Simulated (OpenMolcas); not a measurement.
**CH3BN2 (SMILES B1N=CN1): levels of theory compared**

We compute a comparison of 3 runs (PBEsol/6-31G, B3LYP/6-31G*, CCSD/ANO-L-MB) of CH3BN2. 

Program for the calculation: OpenMolcas 26.06.

8 further runs of the same task are left out: 8 set aside as unsound or not needed.

**1. The system as given**

CH3BN2: 7 atoms, total charge 0, spin state singlet. As SMILES, `B1N=CN1`. The coordinates come from a GFN2-xTB relaxation.

Bond lengths: B1–N2 1.455 Å, N2–C3 1.302 Å, B1–N4 1.492 Å, C3–N4 1.378 Å, B1–H5 1.158 Å, C3–H6 1.081 Å, N4–H7 1.013 Å. Angles: B1–N2–C3 77.1°, N2–B1–N4 93.1°, N2–C3–N4 105.9°, B1–N4–C3 73.7°, N2–B1–H5 132.8°, N4–B1–H5 129.6°, N2–C3–H6 128.0°, N4–C3–H6 125.8°, B1–N4–H7 131.6°, C3–N4–H7 123.3°.

**2. Energy and one-electron properties at PBEsol/6-31G (Cholesky decomposition, C-PCM acetonitrile) (run 1)**

Input file geom.xyz:

```xyz
7

B     -0.460390     0.685860    -0.526860
N     -1.144840     0.337180     0.708650
C     -0.086300    -0.419810     0.740320
N      0.864650     0.228820    -0.016640
H     -0.825470     0.816370    -1.617780
H      0.019030    -1.399690     1.185300
H      1.633310    -0.248730    -0.473000
```

Input file mol.input:

```
* CH3BN2 Kohn-Sham DFT
>>> EXPORT MOLCAS_PRINT=2

&GATEWAY
 Coord
 geom.xyz
 Basis
 6-31G
 Group
 NoSym
 RF-Input
 PCM-Model
 Solvent=acetonitrile
 Conductor
 End of RF-Input

&SEWARD
 High

&SCF
 KSDFT
 PBEsol
 Thresholds
 1e-07 0.0001 0.0001 0.001
 RS-RFO
 PrOrbitals
 0

&LOCALISATION
 PAO
```

Command:

```bash
$ export MOLCAS_MEM=1860
$ pymolcas mol.input > mol.log
```

What it wrote:

```text
--- Start Module: gateway ---
[...]
--- Stop Module: gateway /rc=_RC_ALL_IS_WELL_ ---
[...]
      Basis functions           42
[...]
--- Start Module: scf ---
[...]
       Convergence after  15 Iterations
[...]
::    Total KS-DFT energy                            -173.2513169693
[...]
      Total spin, S                                     0.0000000000
[...]
      Total electronic charge=   28.000000
      Total            charge=   -0.000000
[...]
      Dipole Moment (debye):
      Origin of the operator (angstrom)=   -0.1701    0.1777    0.2195
                   X=  3.6283E+00               Y= -2.8940E+00               Z= -1.9573E+00           Total=  5.0369E+00
      Quadrupole Moment (debye*angstrom):
[...]
--- Stop Module: scf /rc=_RC_ALL_IS_WELL_ ---
[...]
--- Start Module: localisation ---
[...]
--- Stop Module: localisation /rc=_RC_ALL_IS_WELL_ ---
[...]
```

Run time: 4.2 s. Hardware: 1 thread of Intel Xeon 6975P-C (Granite Rapids), shared host; peak memory 0.24 GiB.

Atomic charges (e):

```
atom  Mulliken
  B1    +0.309
  N2    -0.491
  C3    +0.042
  N4    -0.623
  H5    +0.093
  H6    +0.301
  H7    +0.370
```

**3. Energy and gradient at B3LYP/6-31G(d) (spherical functions) (run 2)**

Input file mol.inp:

```
>>> EXPORT MOLCAS_PRINT=2

&GATEWAY
 BASLIB=$CurrDir
 COORD
 7
 angstrom
 B       -0.460390       0.685860      -0.526860
 N       -1.144840       0.337180       0.708650
 C       -0.086300      -0.419810       0.740320
 N        0.864650       0.228820      -0.016640
 H       -0.825470       0.816370      -1.617780
 H        0.019030      -1.399690       1.185300
 H        1.633310      -0.248730      -0.473000
 BASIS=6-31Gs
 GROUP=NoSym

&SEWARD
 GRIDINPUT
 Grid=UltraFine
 End of Grid

&SCF
 KSDFT=B3LYP
 THRESHOLDS=1e-10 1e-07 1e-07 1e-05
 PRORBITALS=1

&ALASKA
```

The basis set 6-31G* is read from a file made from the Basis Set Exchange's data (not shown).

Command:

```bash
$ export MOLCAS_MEM=1860
$ pymolcas mol.inp > mol.log
```

What it wrote:

```text
--- Start Module: gateway ---
[...]
--- Stop Module: gateway /rc=_RC_ALL_IS_WELL_ ---
[...]
      Basis functions           62
[...]
--- Start Module: scf ---
[...]
       Convergence after  16 Iterations
[...]
::    Total KS-DFT energy                            -174.2270283506
[...]
      Total spin, S                                     0.0000000000
[...]
      Total electronic charge=   28.000000
      Total            charge=   -0.000000
[...]
      Dipole Moment (debye):
      Origin of the operator (angstrom)=   -0.1701    0.1777    0.2195
                   X=  2.4380E+00               Y= -1.8234E+00               Z= -1.2180E+00           Total=  3.2791E+00
      Quadrupole Moment (debye*angstrom):
[...]
 *              Molecular gradients               *
 **************************************************
  Irreducible representation: a
 ------------------------------------------------------------------------------------------
                              X                       Y                       Z
 ------------------------------------------------------------------------------------------
  B1               -6.21880619374116E-03    1.06878779461450E-03   -1.16004294894445E-02
  N2                2.65734976058702E-02    1.03308363925425E-03   -1.59922431259840E-03
  C3                2.72367966491238E-03   -3.23697050593807E-03   -1.36620507435712E-02
  N4               -2.66828918510793E-02   -9.16933711532453E-03    9.21307318001907E-03
  H5                5.09758801768778E-03   -4.73307648555327E-03    1.46159252874232E-02
  H6               -2.00983848958144E-03    9.20056528248203E-03   -2.78119892712847E-03
  H7                5.16771245945069E-04    5.83694739048202E-03    5.81390500531898E-03
 ------------------------------------------------------------------------------------------
[...]
```

It took 15 s on 1 thread of Intel Xeon 6975P-C (Granite Rapids), shared host; peak memory 0.4 GiB.

**4. A single-point energy at CCSD/ANO-L-MB (Cholesky decomposition) (run 3)**

Input file input.xyz:

```xyz
7

B     -0.460390     0.685860    -0.526860
N     -1.144840     0.337180     0.708650
C     -0.086300    -0.419810     0.740320
N      0.864650     0.228820    -0.016640
H     -0.825470     0.816370    -1.617780
H      0.019030    -1.399690     1.185300
H      1.633310    -0.248730    -0.473000
```

Input file job.input:

```
>>> EXPORT MOLCAS_PRINT=2

&GATEWAY
  Coord=input.xyz
  Basis=ANO-L-MB
  Group=NoSym

&SEWARD
  Low

&SCF
  S-GEK
  PrOrbitals=1 1

&CHCC
  Frozen=4
```

Command:

```bash
$ export MOLCAS_MEM=1860
$ pymolcas job.input > job.log
```

What it wrote:

```text
--- Start Module: gateway ---
[...]
--- Stop Module: gateway /rc=_RC_ALL_IS_WELL_ ---
[...]
      Basis functions           23
[...]
--- Start Module: scf ---
[...]
       Convergence after  12 Macro Iterations
[...]
::    Total SCF energy                               -172.7377551074
[...]
      Total spin, S                                     0.0000000000
[...]
      Total electronic charge=   28.000000
      Total            charge=   -0.000000
[...]
      Dipole Moment (debye):
      Origin of the operator (angstrom)=   -0.1701    0.1777    0.2195
                   X=  2.5349E+00               Y= -1.9036E+00               Z= -1.1776E+00           Total=  3.3817E+00
      Quadrupole Moment (debye*angstrom):
[...]
--- Stop Module: scf /rc=_RC_ALL_IS_WELL_ ---
--- Start Module: chcc ---
[...]
--- Stop Module: chcc /rc=_RC_ALL_IS_WELL_ ---
[...]
```

It took 2 s on 1 thread of Intel Xeon 6975P-C (Granite Rapids), shared host; peak memory 0.24 GiB.

**5. The series**

```
run                                                      level  integral approximation        task  energy (Eh)  dipole moment (D) of the reference  HOMO energy (eV)  LUMO energy (eV)  wall time
  1  PBEsol/6-31G (Cholesky decomposition, C-PCM acetonitrile)                 CD high  properties  -173.251317                                5.04             -5.40             -1.35      4.2 s
  2                         B3LYP/6-31G* (spherical functions)                    none    gradient  -174.227028                                3.28             -6.60             -0.54       15 s
  3                     CCSD/ANO-L-MB (Cholesky decomposition)                  CD low      energy  -172.960614                                3.38            -12.20              0.70        2 s
```

**6. Outcome**

```
                                          quantity          value
                               run 3: total energy  -172.96061 Eh
         run 3: dipole moment (mean-field density)         3.38 D
        run 3: HOMO energy (Hartree–Fock orbitals)      -12.20 eV
        run 3: LUMO energy (Hartree–Fock orbitals)        0.70 eV
      run 3: HOMO–LUMO gap (Hartree–Fock orbitals)       12.90 eV
run 3: correlation energy (4 core orbitals frozen)     -222.9 mEh
```

In words: Totals of different functionals can't be ranked against each other. In run 3 the basis is minimal, so the values are rough. All runs together took 22 s, the longest 15 s.
